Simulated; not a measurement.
# C2H5BN2S: the cost of one run

All numbers below are computed with an electronic-structure code (RKS PBE0/6-31G).

**1. The starting structure**

Bond lengths: N1–B2 1.547 Å, B2–N3 1.461 Å, N3–C4 1.431 Å, B2–C5 1.531 Å, C4–C5 1.419 Å, C5–S6 1.771 Å, N1–H7 1.061 Å, N1–H8 1.006 Å, N3–H9 1.112 Å, C4–H10 1.039 Å, S6–H11 1.416 Å. Angles (14 of 16 angles, heavy atoms first): N1–B2–N3 135.6°, N1–B2–C5 137.6°, N3–B2–C5 85.2°, B2–N3–C4 93.3°, N3–C4–C5 90.6°, B2–C5–C4 90.9°, B2–C5–S6 134.8°, C4–C5–S6 134.3°, B2–N1–H7 102.4°, B2–N1–H8 105.8°, B2–N3–H9 134.9°, C4–N3–H9 131.6°, N3–C4–H10 137.2°, C5–C4–H10 131.8°.

Coordinates:

```xyz
11

N    -0.4091   -1.8383    0.9906
B     0.0135   -0.4224    0.5342
N     0.9643    0.5834    1.0006
C     0.8743    1.3486   -0.2047
C    -0.0579    0.4222   -0.7403
S    -0.9446    0.3030   -2.2687
H    -1.3620   -1.9485    0.5363
H     0.2379   -2.4713    0.5523
H     1.5940    0.7069    1.9085
H     1.2155    2.2667   -0.5514
H    -2.0607    0.9927   -1.7367
```

**2. Preparing the start**

The input, input.yaml:

```yaml
crystal:
  periodic: [false, false, false]
  atoms:
    - { symbol: "N", position_ang: [-0.4091, -1.8383, 0.9906] }
    - { symbol: B, position_ang: [0.0135, -0.4224, 0.5342] }
    - { symbol: "N", position_ang: [0.9643, 0.5834, 1.0006] }
    - { symbol: C, position_ang: [0.8743, 1.3486, -0.2047] }
    - { symbol: C, position_ang: [-0.0579, 0.4222, -0.7403] }
    - { symbol: S, position_ang: [-0.9446, 0.303, -2.2687] }
    - { symbol: H, position_ang: [-1.362, -1.9485, 0.5363] }
    - { symbol: H, position_ang: [0.2379, -2.4713, 0.5523] }
    - { symbol: H, position_ang: [1.594, 0.7069, 1.9085] }
    - { symbol: H, position_ang: [1.2155, 2.2667, -0.5514] }
    - { symbol: H, position_ang: [-2.0607, 0.9927, -1.7367] }
basis:
  gaussian: { orbitals: "6-31G" }
hamiltonian:
  xc: pbe0
relax:
  f_tol: 0.02
  max_steps: 40
scf:
  lower_state_search: "off"
```

On the command line:

```
$ dft run input.yaml --threads 1 --pin off --max-ram 2048MiB --backend cpu --events-out ev --progress --plain --runs-dir out
```

Q: Estimate wall time and peak memory on 1 thread of Arm Neoverse V2, shared host.

About 55 s, with a peak of 0.15 GiB.
